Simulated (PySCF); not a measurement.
# K···K: magnetic exchange

Wanted: magnetic exchange for K···K.

Computed with PySCF 2.14.0 and routines of our own; the level stands in each step. Atoms count from 0.

### 1 The starting structure

2 atoms, charge 0, high-spin multiplicity 3; geometry from: GFN2-xTB fragments, placed rigidly.

The system (radical pair): K···K. The radical centres are 7.75 Å apart, face to face; the spin sites are atom 0 (1 unpaired) and atom 1 (1 unpaired).

### 2 Magnetic exchange: CASSCF and SC-NEVPT2/def2-TZVP (2,2)

Job settings and geometry (Å):

```
{"job": {"kind": "cas", "basis": "def2-TZVP", "active": "magnetic", "zfs": true}, "charge": 0, "high_spin_multiplicity": 3, "spin_sites": [[[0], 1], [[1], 1]]}
K     -0.350000     0.000000    -3.857000
K      0.350000     0.000000     3.857000
```

Method: CASSCF and SC-NEVPT2/def2-TZVP spin states, gas phase.

On the command line:

```sh
> OMP_NUM_THREADS=1 python exch_run.py task.json out
```

One launch serves the whole session: the jobs run in the order shown.

The log of the run:

```text
start orbitals: natural orbitals of the high-spin HF determinant (converged)
active space: 2 electrons in 2 orbitals, 18 closed; orbitals optimised for multiplicities 3 1
macro   0  E = -1198.3065622102  dE =  0.000e+00  |g| = 7.454e-03
macro   1  E = -1198.3066318634  dE = -6.965e-05  |g| = 2.093e-03
macro   2  E = -1198.3066372471  dE = -5.384e-06  |g| = 5.595e-04
macro   3  E = -1198.3066373109  dE = -6.384e-08  |g| = 1.659e-04
CASSCF converged, mean energy = -1198.3066373109
2S+1 = 3  root 0  E(CAS) = -1198.30647608  E(NEVPT2) = -1198.62485218  occupations 1.000 1.000
2S+1 = 1  root 0  E(CAS) = -1198.30679854  E(NEVPT2) = -1198.62519556  occupations 1.188 0.812
2S+1 = 1  root 1  E(CAS) = -1198.20186751  E(NEVPT2) = -1198.55777740  occupations 1.000 1.000
2S+1 = 1  root 2  E(CAS) = -1198.20029431  E(NEVPT2) = -1198.55560796  occupations 1.188 0.812
D(spin-spin) = -0.0053 cm-1, E/D = 0.000
D(spin-orbit) = -0.0000 cm-1, D(total) = -0.0053 cm-1, E/D = 0.000
```

It took 1.1 s on 1 thread of Arm Neoverse V1, shared host.

Key values:

| quantity | value |
| --- | --- |
| J (CASSCF) | -35 cm⁻¹ |
| J (NEVPT2) | -38 cm⁻¹ |
| low less high spin (NEVPT2) | -0.2 kcal/mol |
| diradical index y0 | 0.81 |
| zero-field D | -0.005 cm⁻¹ |

Mulliken spin populations of the high-spin state:

| atom | value (e) |
| --- | --- |
| K0 | 1.00 |
| K1 | 1.00 |

The fields below are evaluated on a grid from the run's orbitals.

The spin density lies nearest to K0 50 %, K1 50 %.

### 3 Magnetic exchange: HF/def2-TZVP

Job settings and geometry (Å):

```
{"job": {"kind": "bs", "xc": "HF", "basis": "def2-TZVP", "rks": true}, "charge": 0, "high_spin_multiplicity": 3, "spin_sites": [[[0], 1], [[1], 1]]}
K     -0.350000     0.000000    -3.857000
K      0.350000     0.000000     3.857000
```

Level: HF/def2-TZVP high-spin, broken-symmetry and restricted single points, gas phase.

The log of the run:

```text
high-spin state, multiplicity 3
final grid: 25360 points
cycle   1  E = -1198.3041322544  dE = -1.368e-01  |g| = 2.216e-02  |ddm| = 8.780e-01
cycle   2  E = -1198.3060013016  dE = -1.869e-03  |g| = 9.584e-03  |ddm| = 2.957e-01
cycle   3  E = -1198.3065131700  dE = -5.119e-04  |g| = 4.343e-03  |ddm| = 1.705e-01
cycle   4  E = -1198.3066722697  dE = -1.591e-04  |g| = 8.933e-04  |ddm| = 1.411e-01
cycle   5  E = -1198.3066779842  dE = -5.714e-06  |g| = 9.222e-05  |ddm| = 2.923e-02
cycle   6  E = -1198.3066780417  dE = -5.756e-08  |g| = 3.562e-05  |ddm| = 9.677e-04
cycle   7  E = -1198.3066780519  dE = -1.020e-08  |g| = 1.271e-05  |ddm| = 3.083e-04
cycle   8  E = -1198.3066780529  dE = -9.779e-10  |g| = 4.387e-06  |ddm| = 9.116e-05
converged SCF energy = -1198.3066780529

broken-symmetry state, M_S = 0, start: spins of the second site flipped
final grid: 25360 points
cycle   1  E = -1198.3067048530  dE = -6.179e-04  |g| = 4.020e-03  |ddm| = 5.237e-02
cycle   2  E = -1198.3067714848  dE = -6.663e-05  |g| = 1.447e-03  |ddm| = 1.839e-02
cycle   3  E = -1198.3067824655  dE = -1.098e-05  |g| = 2.875e-04  |ddm| = 1.075e-02
cycle   4  E = -1198.3067828335  dE = -3.680e-07  |g| = 4.903e-05  |ddm| = 2.417e-03
cycle   5  E = -1198.3067828482  dE = -1.476e-08  |g| = 2.858e-05  |ddm| = 4.952e-04
cycle   6  E = -1198.3067828542  dE = -5.957e-09  |g| = 9.000e-06  |ddm| = 4.929e-04
converged SCF energy = -1198.3067828542

<S^2> high spin = 2.0004, broken symmetry = 0.9914
E(HS) - E(BS) = 23.00 cm-1
J_noodleman = -23.00 cm-1
J_unprojected = -11.50 cm-1
J_yamaguchi = -22.80 cm-1

restricted closed-shell singlet
final grid: 25360 points
cycle   1  E = -1198.2684671214  dE = -4.862e-03  |g| = 1.709e-02  |ddm| = 6.507e-01
cycle   2  E = -1198.2693095947  dE = -8.425e-04  |g| = 7.264e-03  |ddm| = 2.480e-01
cycle   3  E = -1198.2694889314  dE = -1.793e-04  |g| = 6.342e-04  |ddm| = 1.694e-01
cycle   4  E = -1198.2694892426  dE = -3.112e-07  |g| = 1.395e-04  |ddm| = 6.221e-03
cycle   5  E = -1198.2694892840  dE = -4.137e-08  |g| = 3.557e-05  |ddm| = 2.579e-03
cycle   6  E = -1198.2694892853  dE = -1.336e-09  |g| = 6.185e-06  |ddm| = 2.153e-04
converged SCF energy = -1198.2694892853
```

Run time: 0.4 s. Hardware: 1 thread of Arm Neoverse V1, shared host; peak memory 0.2 GiB.

Key values:

| quantity | value |
| --- | --- |
| J (Yamaguchi) | -23 cm⁻¹ |
| low less high spin, projected | -0.1 kcal/mol |
| closed shell less high spin | 23.3 kcal/mol |

### 4 Magnetic exchange: M06-2X/def2-TZVP

Job settings and geometry (Å):

```
{"job": {"kind": "bs", "xc": "M06-2X", "grid": 2, "basis": "def2-TZVP", "rks": true}, "charge": 0, "high_spin_multiplicity": 3, "spin_sites": [[[0], 1], [[1], 1]]}
K     -0.350000     0.000000    -3.857000
K      0.350000     0.000000     3.857000
```

Method: M06-2X/def2-TZVP high-spin, broken-symmetry and restricted single points, gas phase.

The log of the run:

```text
high-spin state, multiplicity 3
final grid: 25360 points
cycle   1  E = -1199.7954318224  dE = -3.253e-03  |g| = 1.120e-02  |ddm| = 3.884e-01
cycle   2  E = -1199.7957946211  dE = -3.628e-04  |g| = 4.161e-03  |ddm| = 1.797e-01
cycle   3  E = -1199.7958525943  dE = -5.797e-05  |g| = 1.739e-03  |ddm| = 7.436e-02
cycle   4  E = -1199.7958668517  dE = -1.426e-05  |g| = 1.252e-04  |ddm| = 5.676e-02
cycle   5  E = -1199.7958669726  dE = -1.209e-07  |g| = 2.714e-05  |ddm| = 3.577e-03
cycle   6  E = -1199.7958669784  dE = -5.813e-09  |g| = 9.688e-06  |ddm| = 6.689e-04
converged SCF energy = -1199.7958669784

broken-symmetry state, M_S = 0, start: spins of the second site flipped
final grid: 25360 points
cycle   1  E = -1199.7967560694  dE = -1.210e-03  |g| = 8.027e-03  |ddm| = 1.764e-01
cycle   2  E = -1199.7971510361  dE = -3.950e-04  |g| = 4.789e-03  |ddm| = 8.219e-02
cycle   3  E = -1199.7974377391  dE = -2.867e-04  |g| = 4.144e-03  |ddm| = 9.030e-02
cycle   4  E = -1199.7975293047  dE = -9.157e-05  |g| = 3.863e-03  |ddm| = 2.526e-02
cycle   5  E = -1199.7980696559  dE = -5.404e-04  |g| = 9.821e-03  |ddm| = 1.647e-01
cycle   6  E = -1199.7979883826  dE =  8.127e-05  |g| = 1.017e-02  |ddm| = 9.194e-03
cycle   7  E = -1199.7981455759  dE = -1.572e-04  |g| = 1.489e-02  |ddm| = 1.190e-01
cycle   8  E = -1199.7975713329  dE =  5.742e-04  |g| = 4.771e-03  |ddm| = 2.579e-01
cycle   9  E = -1199.7976324522  dE = -6.112e-05  |g| = 5.069e-03  |ddm| = 1.648e-02
cycle  10  E = -1199.7976506167  dE = -1.816e-05  |g| = 5.307e-03  |ddm| = 7.780e-03
[... 15 cycles left out ...]
cycle  26  E = -1199.7974722727  dE = -2.685e-05  |g| = 6.651e-03  |ddm| = 1.243e-02
cycle  27  E = -1199.7975866145  dE = -1.143e-04  |g| = 8.353e-03  |ddm| = 5.294e-02
cycle  28  E = -1199.7975470765  dE =  3.954e-05  |g| = 7.845e-03  |ddm| = 1.843e-02
cycle  29  E = -1199.7974987389  dE =  4.834e-05  |g| = 6.898e-03  |ddm| = 2.488e-02
cycle  30  E = -1199.7975167560  dE = -1.802e-05  |g| = 7.085e-03  |ddm| = 9.165e-03
cycle  31  E = -1199.7979369271  dE = -4.202e-04  |g| = 1.210e-02  |ddm| = 1.571e-01
cycle  32  E = -1199.7973369903  dE =  5.999e-04  |g| = 5.431e-03  |ddm| = 2.301e-01
cycle  33  E = -1199.7973311553  dE =  5.835e-06  |g| = 5.360e-03  |ddm| = 4.492e-03
cycle  34  E = -1199.7973655657  dE = -3.441e-05  |g| = 4.993e-03  |ddm| = 8.511e-03
cycle  35  E = -1199.7974068145  dE = -4.125e-05  |g| = 5.421e-03  |ddm| = 2.058e-02
SCF not converged, last energy = -1199.7974068145
restart with level shift 0.3
final grid: 25360 points
cycle   1  E = -1199.7960039371  dE = -4.576e-04  |g| = 8.849e-03  |ddm| = 3.748e-02
cycle   2  E = -1199.7962608906  dE = -2.570e-04  |g| = 6.418e-03  |ddm| = 2.823e-02
cycle   3  E = -1199.7964587724  dE = -1.979e-04  |g| = 5.222e-03  |ddm| = 2.539e-02
cycle   4  E = -1199.7966204209  dE = -1.616e-04  |g| = 4.644e-03  |ddm| = 2.477e-02
cycle   5  E = -1199.7967766140  dE = -1.562e-04  |g| = 4.395e-03  |ddm| = 2.825e-02
cycle   6  E = -1199.7969005972  dE = -1.240e-04  |g| = 4.014e-03  |ddm| = 2.531e-02
cycle   7  E = -1199.7970265034  dE = -1.259e-04  |g| = 5.065e-03  |ddm| = 3.562e-02
cycle   8  E = -1199.7971438912  dE = -1.174e-04  |g| = 6.525e-03  |ddm| = 4.427e-02
cycle   9  E = -1199.7972663986  dE = -1.225e-04  |g| = 5.029e-03  |ddm| = 2.727e-02
cycle  10  E = -1199.7973526057  dE = -8.621e-05  |g| = 4.267e-03  |ddm| = 2.350e-02
...
cycle  60  E = -1199.7996709264  dE =  2.533e-04  |g| = 1.096e-02  |ddm| = 2.707e-02
cycle  61  E = -1199.7994449031  dE =  2.260e-04  |g| = 1.186e-02  |ddm| = 2.119e-02
cycle  62  E = -1199.7993052083  dE =  1.397e-04  |g| = 1.209e-02  |ddm| = 1.328e-02
cycle  63  E = -1199.7992301792  dE =  7.503e-05  |g| = 1.222e-02  |ddm| = 7.920e-03
cycle  64  E = -1199.7991871205  dE =  4.306e-05  |g| = 1.225e-02  |ddm| = 6.072e-03
cycle  65  E = -1199.7991584710  dE =  2.865e-05  |g| = 1.226e-02  |ddm| = 3.364e-03
cycle  66  E = -1199.7996421400  dE = -4.837e-04  |g| = 1.044e-02  |ddm| = 4.184e-02
cycle  67  E = -1199.7993222807  dE =  3.199e-04  |g| = 1.188e-02  |ddm| = 2.977e-02
cycle  68  E = -1199.7997747145  dE = -4.524e-04  |g| = 9.967e-03  |ddm| = 4.285e-02
cycle  69  E = -1199.8003964500  dE = -6.217e-04  |g| = 5.506e-03  |ddm| = 6.936e-02
cycle  70  E = -1199.8002477246  dE =  1.487e-04  |g| = 8.255e-03  |ddm| = 2.855e-02
SCF not converged, last energy = -1199.8002477246

<S^2> high spin = 2.0002, broken symmetry = 0.6655
E(HS) - E(BS) = 961.46 cm-1
J_noodleman = -961.46 cm-1
J_unprojected = -480.73 cm-1
J_yamaguchi = -720.32 cm-1

restricted closed-shell singlet
final grid: 25360 points
cycle   1  E = -1199.7843022541  dE = -1.345e-03  |g| = 7.927e-03  |ddm| = 5.152e-01
cycle   2  E = -1199.7844106006  dE = -1.083e-04  |g| = 2.329e-03  |ddm| = 1.341e-01
cycle   3  E = -1199.7844224686  dE = -1.187e-05  |g| = 1.096e-03  |ddm| = 4.559e-02
cycle   4  E = -1199.7844240710  dE = -1.602e-06  |g| = 1.292e-04  |ddm| = 2.045e-02
cycle   5  E = -1199.7844240866  dE = -1.560e-08  |g| = 5.324e-05  |ddm| = 1.545e-03
cycle   6  E = -1199.7844240876  dE = -9.622e-10  |g| = 3.681e-06  |ddm| = 2.679e-04
converged SCF energy = -1199.7844240876
```

Run time: 18 s. Hardware: 1 thread of Arm Neoverse V1, shared host; peak memory 0.26 GiB.

Diagnosis: the SCF of the broken-symmetry state did not converge, so J is no result here.

### 5 Magnetic exchange: HF/def2-TZVP, grid 1

Job settings and geometry (Å):

```
{"job": {"kind": "bs", "xc": "HF", "basis": "def2-TZVP", "rks": true, "grid": 1}, "charge": 0, "high_spin_multiplicity": 3, "spin_sites": [[[0], 1], [[1], 1]]}
K     -0.350000     0.000000    -3.857000
K      0.350000     0.000000     3.857000
```

Level: HF/def2-TZVP high-spin, broken-symmetry and restricted single points, gas phase.

The log of the run:

```text
high-spin state, multiplicity 3
final grid: 14472 points
cycle   1  E = -1198.3041322544  dE = -1.368e-01  |g| = 2.216e-02  |ddm| = 8.780e-01
cycle   2  E = -1198.3060013016  dE = -1.869e-03  |g| = 9.584e-03  |ddm| = 2.957e-01
cycle   3  E = -1198.3065131700  dE = -5.119e-04  |g| = 4.343e-03  |ddm| = 1.705e-01
cycle   4  E = -1198.3066722697  dE = -1.591e-04  |g| = 8.933e-04  |ddm| = 1.411e-01
cycle   5  E = -1198.3066779842  dE = -5.714e-06  |g| = 9.222e-05  |ddm| = 2.923e-02
cycle   6  E = -1198.3066780417  dE = -5.756e-08  |g| = 3.562e-05  |ddm| = 9.677e-04
cycle   7  E = -1198.3066780519  dE = -1.020e-08  |g| = 1.271e-05  |ddm| = 3.083e-04
cycle   8  E = -1198.3066780529  dE = -9.779e-10  |g| = 4.387e-06  |ddm| = 9.116e-05
converged SCF energy = -1198.3066780529

broken-symmetry state, M_S = 0, start: spins of the second site flipped
final grid: 14472 points
cycle   1  E = -1198.3067048530  dE = -6.179e-04  |g| = 4.020e-03  |ddm| = 5.237e-02
cycle   2  E = -1198.3067714848  dE = -6.663e-05  |g| = 1.447e-03  |ddm| = 1.839e-02
cycle   3  E = -1198.3067824655  dE = -1.098e-05  |g| = 2.875e-04  |ddm| = 1.075e-02
cycle   4  E = -1198.3067828335  dE = -3.680e-07  |g| = 4.903e-05  |ddm| = 2.417e-03
cycle   5  E = -1198.3067828482  dE = -1.476e-08  |g| = 2.858e-05  |ddm| = 4.952e-04
cycle   6  E = -1198.3067828542  dE = -5.957e-09  |g| = 9.000e-06  |ddm| = 4.929e-04
converged SCF energy = -1198.3067828542

<S^2> high spin = 2.0004, broken symmetry = 0.9914
E(HS) - E(BS) = 23.00 cm-1
J_noodleman = -23.00 cm-1
J_unprojected = -11.50 cm-1
J_yamaguchi = -22.80 cm-1

restricted closed-shell singlet
final grid: 14472 points
cycle   1  E = -1198.2684671214  dE = -4.862e-03  |g| = 1.709e-02  |ddm| = 6.507e-01
cycle   2  E = -1198.2693095947  dE = -8.425e-04  |g| = 7.264e-03  |ddm| = 2.480e-01
cycle   3  E = -1198.2694889314  dE = -1.793e-04  |g| = 6.342e-04  |ddm| = 1.694e-01
cycle   4  E = -1198.2694892426  dE = -3.112e-07  |g| = 1.395e-04  |ddm| = 6.221e-03
cycle   5  E = -1198.2694892840  dE = -4.137e-08  |g| = 3.557e-05  |ddm| = 2.579e-03
cycle   6  E = -1198.2694892853  dE = -1.336e-09  |g| = 6.185e-06  |ddm| = 2.153e-04
converged SCF energy = -1198.2694892853
```

Run time: 0.6 s. Hardware: 1 thread of Arm Neoverse V1, shared host; peak memory 0.26 GiB.

In short:

| quantity | value |
| --- | --- |
| J (Yamaguchi) | -23 cm⁻¹ |
| low less high spin, projected | -0.1 kcal/mol |
| closed shell less high spin | 23.3 kcal/mol |

### 6 Magnetic exchange: CASSCF and SC-NEVPT2/STO-3G, X2C (2,2)

Job settings and geometry (Å):

```
{"job": {"kind": "cas", "basis": "STO-3G", "active": "magnetic", "zfs": true, "x2c": true, "orbitals": "low"}, "charge": 0, "high_spin_multiplicity": 3, "spin_sites": [[[0], 1], [[1], 1]]}
K     -0.350000     0.000000    -3.857000
K      0.350000     0.000000     3.857000
```

Level: CASSCF and SC-NEVPT2/STO-3G spin states, scalar X2C, gas phase.

The log of the run:

```text
start orbitals: natural orbitals of the high-spin HF determinant (converged)
active space: 2 electrons in 2 orbitals, 18 closed; orbitals optimised for multiplicities 1
macro   0  E = -1189.9254138619  dE =  0.000e+00  |g| = 5.791e-03
macro   1  E = -1189.9254190393  dE = -5.177e-06  |g| = 1.046e-03
macro   2  E = -1189.9254192198  dE = -1.804e-07  |g| = 2.309e-05
macro   3  E = -1189.9254192198  dE = -3.297e-11  |g| = 7.576e-07
CASSCF converged, mean energy = -1189.9254192198
2S+1 = 3  root 0  E(CAS) = -1189.92541866  E(NEVPT2) = -1189.95113988  occupations 1.000 1.000
2S+1 = 1  root 0  E(CAS) = -1189.92541922  E(NEVPT2) = -1189.95114047  occupations 1.004 0.996
2S+1 = 1  root 1  E(CAS) = -1189.72286054  E(NEVPT2) = -1189.77099115  occupations 1.000 1.000
2S+1 = 1  root 2  E(CAS) = -1189.72285964  E(NEVPT2) = -1189.77098974  occupations 1.004 0.996
D(spin-spin) = -0.0056 cm-1, E/D = 0.000
D(spin-orbit) = -0.0000 cm-1, D(total) = -0.0056 cm-1, E/D = 0.000
```

It took 0.3 s on 1 thread of Arm Neoverse V1, shared host; peak memory 0.26 GiB.

J and the spin gap of this run are not to be taken as properties: the basis is very small.

### 7 Magnetic exchange: HF/def2-TZVP, other SCF options

Job settings and geometry (Å):

```
{"job": {"kind": "bs", "xc": "HF", "basis": "def2-TZVP", "rks": true, "scf": {"max_cycle": 67}}, "charge": 0, "high_spin_multiplicity": 3, "spin_sites": [[[0], 1], [[1], 1]]}
K     -0.350000     0.000000    -3.857000
K     -0.140000     0.000000    -1.542800
```

Level: HF/def2-TZVP high-spin, broken-symmetry and restricted single points, gas phase.

The log of the run:

```text
high-spin state, multiplicity 3
final grid: 25360 points
cycle   1  E = -1198.1868495127  dE =  2.397e-01  |g| = 5.877e-02  |ddm| = 1.203e+01
cycle   2  E = -1198.1961520367  dE = -9.303e-03  |g| = 2.102e-02  |ddm| = 8.320e+00
cycle   3  E = -1198.1981341989  dE = -1.982e-03  |g| = 1.003e-02  |ddm| = 2.382e+00
cycle   4  E = -1198.1988609308  dE = -7.267e-04  |g| = 3.995e-03  |ddm| = 1.208e+00
cycle   5  E = -1198.1989991166  dE = -1.382e-04  |g| = 1.387e-03  |ddm| = 4.887e-01
cycle   6  E = -1198.1990090762  dE = -9.960e-06  |g| = 5.445e-04  |ddm| = 5.451e-02
cycle   7  E = -1198.1990109916  dE = -1.915e-06  |g| = 1.204e-04  |ddm| = 1.266e-02
cycle   8  E = -1198.1990110718  dE = -8.019e-08  |g| = 2.800e-05  |ddm| = 2.906e-03
cycle   9  E = -1198.1990110764  dE = -4.648e-09  |g| = 5.532e-06  |ddm| = 3.004e-03
converged SCF energy = -1198.1990110764

broken-symmetry state, M_S = 0, start: spins of the second site flipped
final grid: 25360 points
cycle   1  E = -1198.2082446282  dE = -1.446e-02  |g| = 2.380e-02  |ddm| = 5.087e-01
cycle   2  E = -1198.2123405690  dE = -4.096e-03  |g| = 1.431e-02  |ddm| = 2.334e-01
cycle   3  E = -1198.2150471511  dE = -2.707e-03  |g| = 8.082e-03  |ddm| = 2.362e-01
cycle   4  E = -1198.2158221673  dE = -7.750e-04  |g| = 4.666e-03  |ddm| = 1.102e-01
cycle   5  E = -1198.2162927145  dE = -4.705e-04  |g| = 9.933e-04  |ddm| = 1.507e-01
cycle   6  E = -1198.2163065599  dE = -1.385e-05  |g| = 3.825e-04  |ddm| = 2.547e-02
cycle   7  E = -1198.2163080200  dE = -1.460e-06  |g| = 1.175e-04  |ddm| = 7.160e-03
cycle   8  E = -1198.2163082476  dE = -2.276e-07  |g| = 4.256e-05  |ddm| = 3.429e-03
cycle   9  E = -1198.2163082766  dE = -2.896e-08  |g| = 9.751e-06  |ddm| = 2.296e-03
cycle  10  E = -1198.2163082769  dE = -3.163e-10  |g| = 3.115e-06  |ddm| = 8.135e-04
converged SCF energy = -1198.2163082769

<S^2> high spin = 2.0004, broken symmetry = 0.3466
E(HS) - E(BS) = 3796.30 cm-1
J_noodleman = -3796.30 cm-1
J_unprojected = -1898.15 cm-1
J_yamaguchi = -2295.51 cm-1

restricted closed-shell singlet
final grid: 25360 points
cycle   1  E = -1198.2144556657  dE = -3.475e-03  |g| = 2.132e-02  |ddm| = 4.661e-01
cycle   2  E = -1198.2150778993  dE = -6.222e-04  |g| = 9.725e-03  |ddm| = 1.614e-01
cycle   3  E = -1198.2151959904  dE = -1.181e-04  |g| = 3.911e-03  |ddm| = 6.311e-02
cycle   4  E = -1198.2152413118  dE = -4.532e-05  |g| = 4.818e-04  |ddm| = 6.167e-02
cycle   5  E = -1198.2152418286  dE = -5.168e-07  |g| = 1.007e-04  |ddm| = 2.863e-03
cycle   6  E = -1198.2152418460  dE = -1.749e-08  |g| = 1.882e-05  |ddm| = 9.898e-04
cycle   7  E = -1198.2152418466  dE = -5.496e-10  |g| = 1.942e-06  |ddm| = 3.071e-04
converged SCF energy = -1198.2152418466
```

Wall time 0.8 s (1 thread of Arm Neoverse V1, shared host); peak memory 0.26 GiB.

What is wrong: the input is at fault (atoms too close), so its values are no properties of the molecule.

### 8 The levels compared

J for H = −2J S1·S2; the gap is low spin less high spin (projected; unprojected where the broken-symmetry state collapsed; or NEVPT2):

| step | level | geometry | J (cm⁻¹) | gap (kcal/mol) | time |
| --- | --- | --- | --- | --- | --- |
| 2 | CASSCF and SC-NEVPT2/def2-TZVP (2,2) | one | -38 | -0.2 | 1.1 s |
| 3 | HF/def2-TZVP | one | -23 | -0.1 | 0.4 s |
| 5 | HF/def2-TZVP, grid 1 | one | -23 | -0.1 | 0.6 s |

CASSCF times leave out a start SCF that an earlier step had already made.

### 9 Results

| quantity | value |
| --- | --- |
| J (CASSCF) (step 2, CASSCF and SC-NEVPT2/def2-TZVP (2,2)) | -35 cm⁻¹ |
| J (NEVPT2) (step 2, CASSCF and SC-NEVPT2/def2-TZVP (2,2)) | -38 cm⁻¹ |
| low less high spin (NEVPT2) (step 2, CASSCF and SC-NEVPT2/def2-TZVP (2,2)) | -0.2 kcal/mol |
| diradical index y0 (step 2, CASSCF and SC-NEVPT2/def2-TZVP (2,2)) | 0.81 |
| J | -38 (CASSCF and SC-NEVPT2/def2-TZVP (2,2)) to -23 cm⁻¹ (HF/def2-TZVP) |
| runs | 1 failed, 1 ended on unsound input |

What this shows: Step 6 is set aside: the basis is very small. The levels with a meaningful J put the low-spin state lower (antiferromagnetic coupling), from -38 to -23 cm⁻¹.
